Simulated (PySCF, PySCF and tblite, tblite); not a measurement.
**C₄H₆F₂SSe: a path driven as rotation about a bond, and NMR exchange**

Aim: the barrier and rate of rotation about a bond in C₄H₆F₂SSe (`FC(F)[C@H]1CSC[Se]1`), and what it does to NMR lines.

Computed with tblite 0.8.0 (tight binding) and PySCF 2.14.0 (DFT, with response routines of our own); each step states its level. Atoms count from 0 throughout.

## 1. The starting structure

14 atoms, charge 0, multiplicity 1; geometry from: force field or distance geometry start.

Bonds of the start (Å): C1–C3 1.54, C1–F2 1.37, C1–H8 1.13, C3–C4 1.53, C3–H9 1.10, C3–Se7 1.96, C4–H10 1.12, C4–H11 1.11, C4–S5 1.81, C6–H12 1.11, C6–H13 1.11, C6–Se7 1.94, F0–C1 1.38, S5–C6 1.82.

## 2. GFN2-xTB relaxation, start minimum

Job settings and geometry (Å):

```
{"job": {"xc": "GFN2-xTB", "basis": "xTB", "kind": "relax"}, "charge": 0, "multiplicity": 1}
F     -2.227900    -1.605700    -0.759900
C     -1.713200    -0.636800     0.074200
F     -2.704900     0.242000     0.428600
C     -0.565900     0.106400    -0.630500
C      0.064800     1.167000     0.277300
S      1.179500     0.381700     1.461700
C      2.080300    -0.474000     0.137700
Se     0.821000    -1.170100    -1.158900
H     -1.333400    -1.142900     1.006000
H     -0.974400     0.583400    -1.531600
H      0.648500     1.874400    -0.357800
H     -0.711000     1.751100     0.812100
H      2.664100    -1.310600     0.582500
H      2.771800     0.233600    -0.363500
```

Command:

```bash
$ OMP_NUM_THREADS=1 python ens_run.py task.json out
```

One launch serves the whole session.

Standard output:

```text
step      E/eV     max force
  0    -748.25355    1.133
  1    -748.33463    0.650
  2    -748.36338    0.279
  3    -748.36792    0.159
  4    -748.37167    0.107
  5    -748.37298    0.089
  6    -748.37421    0.066
  7    -748.37487    0.084
  8    -748.37545    0.054
  9    -748.37574    0.036
 10    -748.37590    0.025
 11    -748.37599    0.031
 12    -748.37607    0.023
 13    -748.37613    0.021
 14    -748.37620    0.021
 15    -748.37627    0.027
 16    -748.37634    0.023
 17    -748.37640    0.021
 18    -748.37644    0.017
 19    -748.37648    0.021
 20    -748.37653    0.022
 21    -748.37657    0.020
 22    -748.37660    0.015
 23    -748.37661    0.011
 24    -748.37663    0.012
 25    -748.37664    0.013
 26    -748.37665    0.011
 27    -748.37667    0.008
 28    -748.37668    0.011
 29    -748.37671    0.018
 30    -748.37674    0.023
 31    -748.37678    0.019
 32    -748.37680    0.012
 33    -748.37682    0.010
 34    -748.37683    0.013
 35    -748.37684    0.011
 36    -748.37685    0.009
 37    -748.37686    0.008
 38    -748.37686    0.008
 39    -748.37687    0.007
 40    -748.37687    0.005
 41    -748.37688    0.004
 42    -748.37688    0.006
 43    -748.37688    0.006
 44    -748.37689    0.005
 45    -748.37689    0.005
 46    -748.37690    0.008
 47    -748.37690    0.007
 48    -748.37690    0.005
 49    -748.37691    0.004
 50    -748.37691    0.005
 51    -748.37691    0.005
 52    -748.37691    0.005
 53    -748.37691    0.002
```

Hardware: 1 thread of Arm Neoverse V2, shared host.

Relaxing gained 0.123 eV and moved the atoms by 0.04 Å on average (rms).

## 3. Relaxed scan, rotation

Job settings and geometry (Å):

```
{"job": {"xc": "GFN2-xTB", "basis": "xTB", "coordinate": [["t", [0, 1, 3, 4], 0.1111111111111111], ["t", [0, 1, 3, 7], 0.1111111111111111], ["t", [0, 1, 3, 9], 0.1111111111111111], ["t", [2, 1, 3, 4], 0.1111111111111111], ["t", [2, 1, 3, 7], 0.1111111111111111], ["t", [2, 1, 3, 9], 0.1111111111111111], ["t", [8, 1, 3, 4], 0.1111111111111111], ["t", [8, 1, 3, 7], 0.1111111111111111], ["t", [8, 1, 3, 9], 0.1111111111111111]], "kind": "drive"}, "charge": 0, "multiplicity": 1}
F     -2.183193    -1.585860    -0.723646
C     -1.681008    -0.625528     0.084854
F     -2.712258     0.203957     0.381304
C     -0.576451     0.130646    -0.634183
C      0.062811     1.179225     0.258268
S      1.162331     0.352216     1.446614
C      2.090155    -0.475422     0.145773
Se     0.795935    -1.205268    -1.179228
H     -1.345519    -1.100283     1.018964
H     -0.995064     0.580328    -1.539947
H      0.658875     1.879862    -0.327917
H     -0.690413     1.724648     0.826106
H      2.663753    -1.293530     0.575113
H      2.749367     0.234538    -0.354241
```

Standard output:

```text
point  coordinate     E/eV
  0    -42.400     -748.35363
  1    -27.600     -748.29784
  2    -12.500     -748.23940
  3      2.800     -748.20515
  4     18.000     -748.20284
  5     33.100     -748.21468
  6     47.900     -748.21939
  7     62.800     -748.21530
```

The highest point is number 4, 3.5 kcal/mol above the first.

## 4. Nudged elastic band, leg 1

Job settings and geometry (Å):

```
{"job": {"xc": "GFN2-xTB", "basis": "xTB", "kind": "neb"}, "charge": 0, "multiplicity": 1}
F     -2.183193    -1.585860    -0.723646
C     -1.681008    -0.625528     0.084854
F     -2.712258     0.203957     0.381304
C     -0.576451     0.130646    -0.634183
C      0.062811     1.179225     0.258268
S      1.162331     0.352216     1.446614
C      2.090155    -0.475422     0.145773
Se     0.795935    -1.205268    -1.179228
H     -1.345519    -1.100283     1.018964
H     -0.995064     0.580328    -1.539947
H      0.658875     1.879862    -0.327917
H     -0.690413     1.724648     0.826106
H      2.663753    -1.293530     0.575113
H      2.749367     0.234538    -0.354241
```

Standard output:

```text
image   E - E0 / eV
  0       0.0000
  1       0.0428
  2       0.1236
  3       0.1712
  4       0.1717
  5       0.1596
  6       0.1548
```

Hardware: 1 thread of Arm Neoverse V2, shared host.

The highest point is number 4, 4.0 kcal/mol above the first.

## 5. Saddle search, leg 1

Job settings and geometry (Å):

```
{"job": {"xc": "GFN2-xTB", "basis": "xTB", "kind": "saddle"}, "charge": 0, "multiplicity": 1}
F     -1.333651    -1.814696     0.342856
C     -1.723583    -0.546859     0.102186
F     -2.802639    -0.635225    -0.710975
C     -0.627026     0.284811    -0.567161
C      0.136592     1.154413     0.417143
S      1.216762     0.081843     1.413438
C      2.046588    -0.581437    -0.039771
Se     0.701240    -0.895909    -1.475442
H     -2.058031    -0.116304     1.060560
H     -1.101415     0.896787    -1.341135
H      0.768285     1.866959    -0.115460
H     -0.529182     1.688361     1.095356
H      2.525605    -1.522189     0.223134
H      2.780454     0.139444    -0.404729
```

Standard output:

```text
step      E/eV     max force
  0    -748.20517   0.0360
  1    -748.20404   0.0928
  2    -748.20511   0.0296
  3    -748.20452   0.0401
  4    -748.20350   0.0791
  5    -748.20438   0.0232
  6    -748.20376   0.0129
  7    -748.20301   0.0572
  8    -748.20346   0.0081
  9    -748.20314   0.0183
 10    -748.20295   0.0213
 11    -748.20292   0.0087
 12    -748.20292   0.0014
lowest wavenumbers (cm-1): -43.3 52.3 130.9 176.3 264.7 292.2
```

Point group C1; 1 imaginary mode, 43i cm⁻¹, carried by F0, F2. Steps downhill from it reached both ends.

## 6. Shieldings, start: PBE0/pcSseg-1

Job settings and geometry (Å):

```
{"job": {"kind": "nmr", "xc": "PBE0", "basis": "pcSseg-1", "pop": false}, "charge": 0, "multiplicity": 1}
F     -2.183193    -1.585860    -0.723646
C     -1.681008    -0.625528     0.084854
F     -2.712258     0.203957     0.381304
C     -0.576451     0.130646    -0.634183
C      0.062811     1.179225     0.258268
S      1.162331     0.352216     1.446614
C      2.090155    -0.475422     0.145773
Se     0.795935    -1.205268    -1.179228
H     -1.345519    -1.100283     1.018964
H     -0.995064     0.580328    -1.539947
H      0.658875     1.879862    -0.327917
H     -0.690413     1.724648     0.826106
H      2.663753    -1.293530     0.575113
H      2.749367     0.234538    -0.354241
```

Standard output:

```text
coarse grid: 59800 points
cycle   1  E = -3154.2840540218  dE =  5.330e-02  |g| = 9.174e-01  |ddm| = 3.643e+00
cycle   2  E = -3154.2262891704  dE =  5.776e-02  |g| = 1.004e+00  |ddm| = 9.551e-01
cycle   3  E = -3154.3597717565  dE = -1.335e-01  |g| = 1.917e-01  |ddm| = 6.556e-01
cycle   4  E = -3154.3649146877  dE = -5.143e-03  |g| = 4.866e-02  |ddm| = 1.394e-01
cycle   5  E = -3154.3652255618  dE = -3.109e-04  |g| = 1.544e-02  |ddm| = 5.374e-02
cycle   6  E = -3154.3652904124  dE = -6.485e-05  |g| = 2.783e-03  |ddm| = 1.966e-02
cycle   7  E = -3154.3652920938  dE = -1.681e-06  |g| = 9.132e-04  |ddm| = 3.822e-03
final grid: 125096 points
cycle   8  E = -3154.3652972088  dE =  8.965e-08  |g| = 1.276e-03  |ddm| = 2.962e-03
cycle   9  E = -3154.3652967824  dE =  4.264e-07  |g| = 1.889e-03  |ddm| = 3.043e-03
cycle  10  E = -3154.3652975747  dE = -7.923e-07  |g| = 1.284e-04  |ddm| = 1.751e-03
cycle  11  E = -3154.3652975790  dE = -4.318e-09  |g| = 2.209e-05  |ddm| = 1.536e-04
cycle  12  E = -3154.3652975791  dE = -7.185e-11  |g| = 5.609e-06  |ddm| = 2.325e-05
converged SCF energy = -3154.3652975791

GIAO shielding tensors (ppm)
atom      isotropic    diamagn.    paramagn.     s11        s22        s33       span
  0 F      322.996     470.709    -147.713    212.979    351.450    404.561    191.582
  1 C       63.768     242.371    -178.602     44.973     69.421     76.910     31.937
  2 F      307.066     471.386    -164.320    233.930    323.913    363.357    129.427
  3 C      123.700     248.296    -124.597     80.018    141.003    150.078     70.061
  4 C      141.202     248.655    -107.453    106.334    156.133    161.137     54.803
  5 S      445.101    1054.597    -609.496    247.927    414.235    673.141    425.214
  6 C      141.979     250.137    -108.158     94.427    159.836    171.675     77.248
  7 Se    1306.157    2997.037   -1690.880    875.429   1121.082   1921.960   1046.531
  8 H       25.630      27.481      -1.851     23.039     26.276     27.575      4.535
  9 H       27.711      29.849      -2.138     23.382     25.614     34.137     10.756
 10 H       28.818      29.708      -0.890     22.189     26.651     37.615     15.426
 11 H       28.281      29.196      -0.914     22.188     26.740     35.917     13.729
 12 H       27.935      28.945      -1.010     21.543     25.486     36.775     15.232
 13 H       27.601      29.179      -1.578     19.181     26.209     37.413     18.232
```

Run time: 25 s. Hardware: 1 thread of Arm Neoverse V2, shared host; peak memory 1 GiB.

This run: HOMO -6.69 eV, LUMO -0.71 eV; dipole 2.39 D.

## 7. Shieldings, saddle of leg 1: PBE0/pcSseg-1

Job settings and geometry (Å):

```
{"job": {"kind": "nmr", "xc": "PBE0", "basis": "pcSseg-1", "pop": false}, "charge": 0, "multiplicity": 1}
F     -1.344796    -1.874527     0.168396
C     -1.689091    -0.571791     0.109658
F     -2.855062    -0.522696    -0.577230
C     -0.626630     0.284556    -0.589105
C      0.118001     1.186288     0.380049
S      1.185494     0.135922     1.412516
C      2.032881    -0.584610    -0.005602
Se     0.736226    -0.852210    -1.494164
H     -1.892703    -0.238452     1.140101
H     -1.124794     0.872175    -1.366778
H      0.747703     1.898008    -0.156316
H     -0.559049     1.725622     1.041423
H      2.451373    -1.545588     0.286769
H      2.820447     0.087304    -0.349717
```

Standard output:

```text
coarse grid: 59800 points
cycle   1  E = -3154.2705567758  dE =  5.483e-02  |g| = 9.250e-01  |ddm| = 3.657e+00
cycle   2  E = -3154.2059749621  dE =  6.458e-02  |g| = 1.032e+00  |ddm| = 1.085e+00
cycle   3  E = -3154.3499681479  dE = -1.440e-01  |g| = 1.987e-01  |ddm| = 7.256e-01
cycle   4  E = -3154.3553986335  dE = -5.430e-03  |g| = 5.551e-02  |ddm| = 1.527e-01
cycle   5  E = -3154.3558574038  dE = -4.588e-04  |g| = 1.734e-02  |ddm| = 6.558e-02
cycle   6  E = -3154.3559399486  dE = -8.254e-05  |g| = 2.792e-03  |ddm| = 2.176e-02
cycle   7  E = -3154.3559414372  dE = -1.489e-06  |g| = 9.807e-04  |ddm| = 3.796e-03
final grid: 125096 points
cycle   8  E = -3154.3560028847  dE =  1.804e-07  |g| = 1.472e-03  |ddm| = 3.552e-03
cycle   9  E = -3154.3560022036  dE =  6.811e-07  |g| = 2.246e-03  |ddm| = 3.887e-03
cycle  10  E = -3154.3560034263  dE = -1.223e-06  |g| = 1.358e-04  |ddm| = 2.209e-03
cycle  11  E = -3154.3560034314  dE = -5.009e-09  |g| = 2.300e-05  |ddm| = 1.830e-04
cycle  12  E = -3154.3560034315  dE = -1.241e-10  |g| = 5.974e-06  |ddm| = 2.418e-05
converged SCF energy = -3154.3560034315

GIAO shielding tensors (ppm)
atom      isotropic    diamagn.    paramagn.     s11        s22        s33       span
  0 F      264.984     472.429    -207.445    180.448    274.359    340.146    159.698
  1 C       64.690     238.896    -174.206     46.960     66.879     80.230     33.270
  2 F      296.991     469.617    -172.626    198.607    335.641    356.725    158.118
  3 C      119.342     248.693    -129.351     93.567    119.803    144.657     51.089
  4 C      137.850     248.713    -110.863    107.462    146.899    159.189     51.727
  5 S      443.129    1054.742    -611.613    232.629    438.184    658.574    425.945
  6 C      146.020     249.363    -103.344     98.482    164.311    175.266     76.784
  7 Se    1279.629    2996.470   -1716.841    786.458   1098.848   1953.581   1167.123
  8 H       25.993      27.639      -1.646     22.680     26.062     29.236      6.557
  9 H       27.579      30.156      -2.578     23.577     24.479     34.680     11.104
 10 H       28.668      29.669      -1.001     22.795     25.855     37.356     14.561
 11 H       28.730      29.510      -0.781     22.818     26.128     37.243     14.424
 12 H       27.966      28.805      -0.839     21.421     25.431     37.045     15.625
 13 H       27.665      29.004      -1.339     19.346     26.006     37.644     18.298
```

It took 31 s on 1 thread of Arm Neoverse V2, shared host; peak memory 0.96 GiB.

In short: HOMO -6.51 eV, LUMO -0.69 eV; dipole 2.60 D.

The fields below are evaluated on a grid from the run's orbitals.

Frontier orbitals at PBE0/pcSseg-1, with the share of their density that lies nearest to each atom:

| orbital | energy (eV) | lies on |
| --- | --- | --- |
| HOMO | -6.51 | Se7 81 % |
| LUMO | -0.69 | Se7 42 %; S5 17 %; C3, C6 about 10 % each |

ELF in a plane through or near 5 of the atoms.

Ten even steps from '0' (0.00) to '9' (0.99):
```
0000000000000000000000000000
0000000000000000000000000000
0000000000000000000000000000
0000000000000012200000000000
0000000000033258840000000000
0000000000266589960000000000
0000000000167479840000000000
0000000001255627400000000000
0000034313356576311000000000
0000278766522354554213310000
0000157734721025741446630000
0000025632620002517567740000
0000059997411002575235630000
0000079997112017867101210000
0000059982011017888400000000
0000003420011004676400000000
0000000000000000122100000000
0000000000000000000000000000
0000000000000000000000000000
0000000000000000000000000000
```
The map spans 10.9 Å across and 8.9 Å up, centred on the molecule. Atoms in the plane (x, y in Å): F0 (1.3, -1.8), C1 (1.7, -0.6), C4 (-0.1, 1.2), C6 (-2.0, -0.6), H12 (-2.5, -1.4).

log10 of the density (e/Å³) in the same plane.

Ten even steps from ' ' (-4.0) to '@' (1.4):
```
                                                        
                                                        
                    ..::::::::::....                    
                ..::------======----::                  
              ..::--====++++++++++==::..                
            ..::--==++************==--::..              
        ..::::--====++**########**++--::....            
      ..::----====++****##@@%%##**++==--::::..          
    ..::--==++++++******######****++++++======::..      
    ..::==++******##**************##******++++==::..    
    ..::==++**########****++****############**++--::    
    ..::==++**##%%%%##**++++++**##%%@@######**++--::    
    ..::--++**######**++++++++**##%%##******++==--..    
    ..::--==****##**++++++++++##%%@@%%**++++==--::      
      ..::==++++++++========++##%%%%##**====--::        
        ..::--====------======++**##**++--::..          
          ..::::::::::--------====++====::..            
                    ............::::::..                
                                                        
                                                        
```
The map spans 10.9 Å across and 8.9 Å up, centred on the molecule. Atoms in the plane (x, y in Å): F0 (1.3, -1.8), C1 (1.7, -0.6), C4 (-0.1, 1.2), C6 (-2.0, -0.6), H12 (-2.5, -1.4).

On the surface of density 0.002 e/bohr³ the electrostatic potential runs from -1.14 V near F0 to 1.43 V near H11.

## 8. Shieldings, end: PBE0/pcSseg-1

Job settings and geometry (Å):

```
{"job": {"kind": "nmr", "xc": "PBE0", "basis": "pcSseg-1", "pop": false}, "charge": 0, "multiplicity": 1}
F     -1.336221    -1.550953     0.791018
C     -1.770802    -0.495234     0.076474
F     -2.526547    -1.002449    -0.927656
C     -0.621755     0.306747    -0.518332
C      0.166439     1.103135     0.509008
S      1.335192     0.014914     1.380599
C      2.063311    -0.589519    -0.148954
Se     0.610770    -0.956778    -1.454449
H     -2.430727     0.106142     0.724591
H     -1.053198     0.971269    -1.273993
H      0.742206     1.888576     0.016554
H     -0.485244     1.547111     1.260864
H      2.601398    -1.512916     0.053574
H      2.733884     0.161975    -0.568087
```

Standard output:

```text
coarse grid: 59800 points
cycle   1  E = -3154.2728300346  dE =  6.090e-02  |g| = 9.249e-01  |ddm| = 3.647e+00
cycle   2  E = -3154.2083343703  dE =  6.450e-02  |g| = 1.032e+00  |ddm| = 1.110e+00
cycle   3  E = -3154.3532043930  dE = -1.449e-01  |g| = 1.998e-01  |ddm| = 7.350e-01
cycle   4  E = -3154.3586702515  dE = -5.466e-03  |g| = 5.473e-02  |ddm| = 1.467e-01
cycle   5  E = -3154.3591091662  dE = -4.389e-04  |g| = 1.742e-02  |ddm| = 6.326e-02
cycle   6  E = -3154.3591925323  dE = -8.337e-05  |g| = 2.803e-03  |ddm| = 2.154e-02
cycle   7  E = -3154.3591940394  dE = -1.507e-06  |g| = 9.552e-04  |ddm| = 3.687e-03
final grid: 125096 points
cycle   8  E = -3154.3592376416  dE =  1.543e-07  |g| = 1.417e-03  |ddm| = 3.372e-03
cycle   9  E = -3154.3592370860  dE =  5.556e-07  |g| = 2.117e-03  |ddm| = 3.555e-03
cycle  10  E = -3154.3592381127  dE = -1.027e-06  |g| = 1.314e-04  |ddm| = 2.010e-03
cycle  11  E = -3154.3592381173  dE = -4.559e-09  |g| = 2.320e-05  |ddm| = 1.657e-04
cycle  12  E = -3154.3592381174  dE = -1.119e-10  |g| = 5.609e-06  |ddm| = 2.543e-05
converged SCF energy = -3154.3592381174

GIAO shielding tensors (ppm)
atom      isotropic    diamagn.    paramagn.     s11        s22        s33       span
  0 F      295.882     473.374    -177.493    213.189    309.361    365.096    151.907
  1 C       65.772     238.035    -172.263     48.108     69.071     80.137     32.030
  2 F      291.267     471.302    -180.035    194.775    327.520    351.506    156.732
  3 C      121.337     248.079    -126.743     81.278    135.823    146.909     65.630
  4 C      141.274     248.267    -106.993    104.707    158.542    160.571     55.864
  5 S      427.778    1054.408    -626.629    220.004    407.918    655.414    435.410
  6 C      143.628     249.852    -106.225     96.615    161.351    172.917     76.302
  7 Se    1295.545    2996.464   -1700.919    781.412   1153.030   1952.193   1170.780
  8 H       25.591      27.323      -1.732     22.251     24.288     30.235      7.984
  9 H       27.685      30.268      -2.584     23.621     24.747     34.685     11.064
 10 H       28.705      29.669      -0.964     21.922     26.477     37.717     15.794
 11 H       28.717      29.446      -0.729     22.971     26.261     36.919     13.948
 12 H       27.953      28.877      -0.924     21.594     25.331     36.934     15.340
 13 H       27.521      29.171      -1.650     18.979     26.106     37.477     18.498
```

It took 24 s on 1 thread of Arm Neoverse V2, shared host; peak memory 0.99 GiB.

In short: HOMO -6.49 eV, LUMO -0.59 eV; dipole 2.89 D.

(Part 1 of 2 ends here.)
